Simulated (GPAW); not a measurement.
# MoI (P4/mmm) in GPAW: relaxation of the atoms with PBE

Aim: the relaxation of the atoms of MoI with PBE.

All numbers are computed with GPAW 26.7.0; they aren't measurements. Logs are shortened: lines on timing, memory, paths and dates and some standing lists are left out, and cuts for length are marked. The log counts tension as positive stress, the text compression.

**1. The cell of the first run**

The structure is tetragonal, space group P4/mmm (No. 123). The conventional cell has a = 3.587 Å, b = 3.587 Å, c = 5.042 Å, α = 90.00°, β = 90.00°, γ = 90.00°. Mo (site symmetry 4/mmm) has 4 I at 2.54 Å as nearest neighbours. I (site symmetry 4/mmm) has 4 Mo at 2.54 Å as nearest neighbours.

The cell was built by a generator and needn't be a form met in nature.

**2. Relaxation of the atoms, PBE (strain = -0.01)**

run.py

```python
from ase import Atoms
from ase.io import write
from ase.optimize import BFGS
from gpaw import GPAW, PW

atoms = Atoms(['Mo', 'I'],
              cell=[[3.5870301918, 0.0, 0.0],
                    [0.0, 3.5870301918, 0.0],
                    [0.0, 0.0, 5.04208141]],
              scaled_positions=[[0.5, 0.5, 0.5],
                                [0.0, 0.0, 0.5]],
              pbc=True)

calc = GPAW(mode=PW(600),
            xc='PBE',
            kpts={'size': (7, 7, 5), 'gamma': True},
            occupations={'name': 'fermi-dirac', 'width': 0.05},
            nbands=21,
            convergence={'density': 1e-05, 'forces': 0.0001},
            maxiter=150,
            txt='gpaw.txt')
atoms.calc = calc
opt = BFGS(atoms, trajectory='relax.traj', logfile='-')
done = opt.run(fmax=0.02, steps=60)
calc.write('gs.gpw')
write('result.traj', atoms)
print('Converged:', done)
print('Cell:', atoms.cell.cellpar().round(4))
print('Volume:', round(atoms.get_volume(), 4))
print(atoms.get_scaled_positions().round(5))
```

Potentials or basis: GPAW PAW data sets (gpaw-data 1.2.1), pw.

Run with:

```
OMP_NUM_THREADS=1 python run.py
```

gpaw.txt:

```text
__  _  _
 | _ |_)|_||  |
 |__||  | ||/\| - 26.7.0

Input parameters:
  mode=PW(ecut=600.0),
  convergence={'density': 1e-05, 'forces': 0.0001},
  kpts=MonkhorstPack(size=(7, 7, 5), gamma=True),
  maxiter=150,
  nbands=21,
  occupations=Occupations(name='fermi-dirac', width=0.05),
  xc=XC(name='PBE')

Diagonalizing LCAO Hamiltonian
Converting LCAO to pw mode
   .--------.
  /|        |
 * |        |
 | |        |
 | |   Mo   |
 I |        |
 | .--------.
 |/        /
 *--------*

Atoms  # Å, Bohr magnetons
|   | symbol |        x |        y |        z |    initial magnetic moments |
|---|--------|----------|----------|----------|-----------------------------|
| 0 |     Mo | 1.793515 | 1.793515 | 2.521041 | ( 0.0000,  0.0000,  0.0000) |
| 1 |      I | 0.000000 | 0.000000 | 2.521041 | ( 0.0000,  0.0000,  0.0000) |

Unit cell  # Å
| periodic |        x |        y |        z |  lengths |    angles |
|----------|----------|----------|----------|----------|-----------|
|      yes | 3.587030 | 0.000000 | 0.000000 | 3.587030 | 90.000000 |
|      yes | 0.000000 | 3.587030 | 0.000000 | 3.587030 | 90.000000 |
|      yes | 0.000000 | 0.000000 | 5.042081 | 5.042081 | 90.000000 |

Number of symmetries: 16
Symmetry operations  # r_c * U_cc + t_c -> r_c
|    | kind |            matrix            |
|----|------|------------------------------|
|  0 |  E   |  1, 0, 0,  0, 1, 0,  0, 0, 1 |
|  1 |  σ   |  1, 0, 0,  0, 1, 0,  0, 0,-1 |
|  2 |  σ   |  1, 0, 0,  0,-1, 0,  0, 0, 1 |
|  3 |  C2  |  1, 0, 0,  0,-1, 0,  0, 0,-1 |
|  4 |  σ   |  0, 1, 0,  1, 0, 0,  0, 0, 1 |
|  5 |  C2  |  0, 1, 0,  1, 0, 0,  0, 0,-1 |
|  6 |  C4  |  0, 1, 0, -1, 0, 0,  0, 0, 1 |
|  7 |  S4  |  0, 1, 0, -1, 0, 0,  0, 0,-1 |
|  8 |  C4  |  0,-1, 0,  1, 0, 0,  0, 0, 1 |
|  9 |  S4  |  0,-1, 0,  1, 0, 0,  0, 0,-1 |
| 10 |  σ   |  0,-1, 0, -1, 0, 0,  0, 0, 1 |
| 11 |  C2  |  0,-1, 0, -1, 0, 0,  0, 0,-1 |
| 12 |  σ   | -1, 0, 0,  0, 1, 0,  0, 0, 1 |
| 13 |  C2  | -1, 0, 0,  0, 1, 0,  0, 0,-1 |
| 14 |  C2  | -1, 0, 0,  0,-1, 0,  0, 0, 1 |
| 15 |  i   | -1, 0, 0,  0,-1, 0,  0, 0,-1 |

BZ-sampling:
  Number of BZ points: 245
  Number of IBZ points: 30

  Monkhorst-Pack size: [7, 7, 5]
  Monkhorst-Pack shift: [0, 0, 0]

K-points  # in reciprocal-cell coordinates
|     |                                coordinates |     weight |
|-----|--------------------------------------------|------------|
|   0 | (  0.00000000,   0.00000000,   0.00000000) | 0.00408163 |
|   1 | (  0.00000000,   0.00000000,   0.20000000) | 0.00816327 |
|   2 | (  0.00000000,   0.00000000,   0.40000000) | 0.00816327 |
|   3 | (  0.14285714,   0.00000000,   0.00000000) | 0.01632653 |
|   4 | (  0.14285714,   0.00000000,   0.20000000) | 0.03265306 |
|   5 | (  0.14285714,   0.00000000,   0.40000000) | 0.03265306 |
|   6 | (  0.14285714,   0.14285714,   0.00000000) | 0.01632653 |
|   7 | (  0.14285714,   0.14285714,   0.20000000) | 0.03265306 |
|   8 | (  0.14285714,   0.14285714,   0.40000000) | 0.03265306 |
|   9 | (  0.28571429,   0.00000000,   0.00000000) | 0.01632653 |
| ... |                                            |            |
|  29 | (  0.42857143,   0.42857143,   0.40000000) | 0.03265306 |

Plane wave coefficients: 2176
Cutoff: 600.0 eV

Spin-components: 1 (collinear spins)
Bands:           21
Projectors:      11
Spin-degeneracy: 2
Datatype:        complex128

Parallelization:
  kpt:    1
  domain: 1
  band:   1

Density:
  Valence electrons: 21.0
  Components: 1
  Grid points: [21 21 30]
  Charge: 0.0  # |e|

Potential:
  Grid points: [21 21 30]

species:
  Mo:
    name:    Molybdenum
    Z:       42.0
    valence: 14
    core:    28
    charge:  0.0  # [|e|]
    compensation charges:
      type: gauss
      rc: 0.38  # [Å]
      lmax: 2
    cutoffs:
      filter: 2.16  # [Å]
      core: 1.42  # [Å]
    projectors
    | kind |    occ | energy [eV] | rcut [Å] |
    |------|--------|-------------|----------|
    |   4s |  2.000 |     -64.307 |    1.238 |
    |   5s |  1.000 |      -4.084 |    1.238 |
    |   4p |  6.000 |     -38.491 |    1.296 |
    |   5p |  0.000 |      -1.044 |    1.296 |
    |   4d |  5.000 |      -3.754 |    1.296 |
    |    d |        |      23.458 |    1.296 |

    Using partial waves for Mo as LCAO basis

  I:
    name:    Iodine
    Z:       53.0
    valence: 7
    core:    46
    charge:  0.0  # [|e|]
    compensation charges:
      type: gauss
      rc: 0.37  # [Å]
      lmax: 2
    cutoffs:
      filter: 2.06  # [Å]
      core: 2.90  # [Å]
    projectors
    | kind |    occ | energy [eV] | rcut [Å] |
    |------|--------|-------------|----------|
    |   5s |  2.000 |     -17.382 |    1.164 |
    |   5p |  5.000 |      -7.088 |    1.164 |
    |    s |        |       9.829 |    1.164 |
    |    p |        |      20.123 |    1.164 |
    |    d |        |       0.000 |    1.164 |

    Using partial waves for I as LCAO basis

Reference energy: -303674.868298  # eV

eigensolver:
  PPCG
  Converge bands: occupied
  niter=2

density mixing:
  MSR1-Mixer
  Pratt-step length: 0.05
  Maximum mixing coefficient: 0.75
  Old densities: 10
  SVD Regularization: 0.005
  Good broyden scale: 1.0
  Trust region scale: 1.0
  Backstep threshold: 4.0
  History deletion threshold: 6.0
  Fourier metric: weight=20.0, sigma=0.015

occupation numbers:
  Fermi-Dirac:
    width: 0.0500  # eV

poisson solver:
  ecut: 4800.0  # eV

xc functional:
  name: PBE with 2 nearest neighbor stencil

convergence criteria:
- Maximum integral of absolute [dens]ity change: 1e-05 electrons / valence electron
- Maximum change in the atomic [forces] across last 2 cycles: 0.0001 eV/Ang OR
Maximum error relative to the maximum force is below inf
- Maximum [total energy] change in last 3 cyles: 0.0005 eV / valence electron
- Maximum integral of absolute [eigenst]ate change: 4e-08 eV^2 / valence electron
maximum number of iterations: 150

SCF iterations
|iter     | |      energy | eigst |  dens |force |
|---------|-|-------------|-------|-------|------|
|iter:   1| |   -8.007425 | +0.37 |       |      |
|iter:   2| |   -7.997972 | -1.72 | -1.32 |      |
|iter:   3| |   -7.915741 | -1.76 | -1.35 |      |
|iter:   4| |   -7.902508 | -2.17 | -1.71 |      |
|iter:   5| |   -7.884398 | -2.83 | -1.87 |      |
|iter:   6| |   -7.885062 | -3.83 | -2.37 |      |
|iter:   7| |   -7.885291c| -4.76 | -2.70 |      |
|iter:   8| |   -7.885320c| -5.69 | -3.34 |      |
|iter:   9| |   -7.885319c| -7.26 | -4.07 |      |
|iter:  10| |   -7.885320c| -7.68c| -4.59 |      |
|iter:  11| |   -7.885319c| -8.49c| -5.27c|      |
|iter:  12| |   -7.885320c| -9.00c| -5.76c|-23.88c|

Converged in 12 steps
Energy contributions relative to reference atoms: (reference = -303674.868298)

Energy contributions:
  Kinetic:          18.127197
  Coulomb:         -13.784346
  Zero:             -0.508499
  External:          0.000000
  Xc:              -11.690418
  Entropy:          -0.058508
  Spinorbit:         0.000000
  ----------------------------
  Free energy:      -7.914574
  Extrapolated:     -7.885320

dipole moment: (-17.503845, -17.503845, 0.000023)  # |e|*Ang

Fermi level: 5.842
Eigenvalues  # (at kpt = [0.000, 0.000, 0.000])
| band index |      eig [eV] | occ [0-2] |
|------------|---------------|-----------|
|          0 |       -54.843 |     2.000 |
|        ... |               |           |
|          5 |         0.872 |     2.000 |
|          6 |         2.204 |     2.000 |
|          7 |         2.412 |     2.000 |
|          8 |         2.412 |     2.000 |
|          9 |         4.294 |     2.000 |
|         10 |         4.487 |     2.000 |
[... 8 lines left out ...]
|         19 |        17.492 |     0.000 |
|         20 |        17.723 |     0.000 |

No gap
No difference between direct/indirect transitions

Forces  # eV/Ang
|        x |        y |       z |
|----------|----------|---------|
|  0.00000 |  0.00000 | 0.00000 |  # Mo   0
| -0.00000 | -0.00000 | 0.00000 |  # I    1

# Writing to gs.gpw (mode='')
```

It took 21 s on 1 thread of Arm Neoverse V2, shared host; peak memory 0.17 GiB.

What came out:

```yaml
Free_energy: -7.9146 eV
Band_gap_on_the_k_mesh: none (metal or under the smearing width)
```

Final structure:
```yaml
crystal:
  lattice:
    - [3.58703, 0.00000, 0.00000]
    - [0.00000, 3.58703, 0.00000]
    - [0.00000, 0.00000, 5.04208]
  atoms:
    - { symbol: Mo, position: [0.50000, 0.50000, 0.50000] }
    - { symbol: I, position: [0.00000, 0.00000, 0.50000] }
```

Caveat: the density grid can change from cell to cell, which puts small steps into energies and stress; the relaxation stopped at its first step, so nothing moved; the real-space grid changes only in steps as the cell moves; an odd number of electrons without spin polarisation forces a metal; a magnetic or distorted state may lie lower.
